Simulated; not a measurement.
# CaIrO3: the cost of one run

Method: DFT PBE, scalar-relativistic, plane waves, PAW.

## (1) The system as given

Symmetry: Cmcm, No. 63, orthorhombic system. Conventional cell: a = 3.206 Å, b = 9.860 Å, c = 7.331 Å, α = 90.00°, β = 90.00°, γ = 90.00°. Ca (site symmetry m2m) is surrounded by 8 O at 2.35 to 2.51 Å. Ir (site symmetry 2/m) is surrounded by 6 O at 1.98 to 2.06 Å. O (site symmetry m2m) has 2 Ir at 1.98 Å and 2 Ca at 2.35 Å as nearest neighbours. O (site symmetry m) is surrounded by 2 Ir at 2.06 Å and 3 Ca at 2.49 to 2.51 Å.

As a file:

```
Ca Ir O
1.0
     1.60309   -4.92985    0.00001
     1.60309    4.92985   -0.00001
     0.00000   -0.00001    7.33063
Ca Ir O
2 2 6
Direct
  0.24914 0.75086 0.25000
  0.75086 0.24914 0.75000
  0.00000 0.00000 0.00000
  0.00000 0.00000 0.50000
  0.92335 0.07665 0.25000
  0.07665 0.92335 0.75000
  0.62575 0.37425 0.45108
  0.37425 0.62575 0.95108
  0.37425 0.62575 0.54892
  0.62575 0.37425 0.04892
```

The moments start at Ir 0.30, -0.30 μB.

## (2) A single point with the electronic structure

input.yaml reads:

```yaml
crystal:
  lattice:
    - [1.6030899784, -4.9298462449, 5.2866e-06]
    - [1.6030899784, 4.9298462449, -5.2866e-06]
    - [0.0, -7.8864e-06, 7.3306330273]
  atoms:
    - { symbol: Ca, position: [0.2491396461, 0.7508603539, 0.2499974426] }
    - { symbol: Ca, position: [0.7508603539, 0.2491396461, 0.7500025574] }
    - { symbol: Ir, position: [0.0, 0.0, 0.0], spin: 0.3 }
    - { symbol: Ir, position: [0.0, 0.0, 0.5], spin: -0.3 }
    - { symbol: O, position: [0.9233521437, 0.0766478563, 0.249999772] }
    - { symbol: O, position: [0.0766478563, 0.9233521437, 0.750000228] }
    - { symbol: O, position: [0.6257487283, 0.3742512717, 0.4510819072] }
    - { symbol: O, position: [0.3742517983, 0.6257482017, 0.9510815526] }
    - { symbol: O, position: [0.3742512717, 0.6257487283, 0.5489180928] }
    - { symbol: O, position: [0.6257482017, 0.3742517983, 0.0489184474] }
basis:
  ecutwfc: 420
  ecutrho_ratio: 4
kpoints:
  mp_grid: { grid: [8, 8, 4] }
  band_path:
    path:
      - [[0.0, 0.0, 0.0], [-0.5, 0.5, -1.6e-06], [-0.27643559, 0.72356441, -1.6e-06]]
      - [[0.27643559, 0.27643559, 0.0], [0.0, 0.0, 0.0], [0.0, 0.0, 0.5], [0.27643559, 0.27643559, 0.5]]
      - [[-0.27643559, 0.72356441, 0.4999984], [-0.5, 0.5, 0.4999984], [-0.5, 0.5, -1.6e-06]]
      - [[0.0, 0.0, 0.0], [0.0, 0.5, -8.0e-07], [0.0, 0.5, 0.4999992], [0.0, 0.0, 0.5], [-0.5, 0.5, 0.4999984]]
    npoints: 10
hamiltonian:
  xc: pbe
scf:
  occupations: { method: gaussian, width: 0.05 }
  lower_state_search: "off"
  n_extra_bands: 32
output:
  forces: true
  stress: true
  eigenvalues: true
  populations: true
  dos: { projected: true, de: 0.02, nscf_kmesh: { grid: [12, 12, 6] } }
  bader: false
magnetization:
  spin_polarized: true
checkpoint:
  read: start.run
  write: ck
  compress: false
  write_wavefunctions: false
  write_every: 100000
```

The run starts from a saved state of the same cell, the folder start.run.

The run is started by

```console
$ dft run input.yaml --threads 4 --pin off --max-ram 10240MiB --backend cpu --events-out ev --progress --plain --runs-dir out
```

What time and memory should one allow on 4 threads of Intel Xeon at 2.70GHz, shared host?

About 72 s, with a peak of 2.3 GiB.
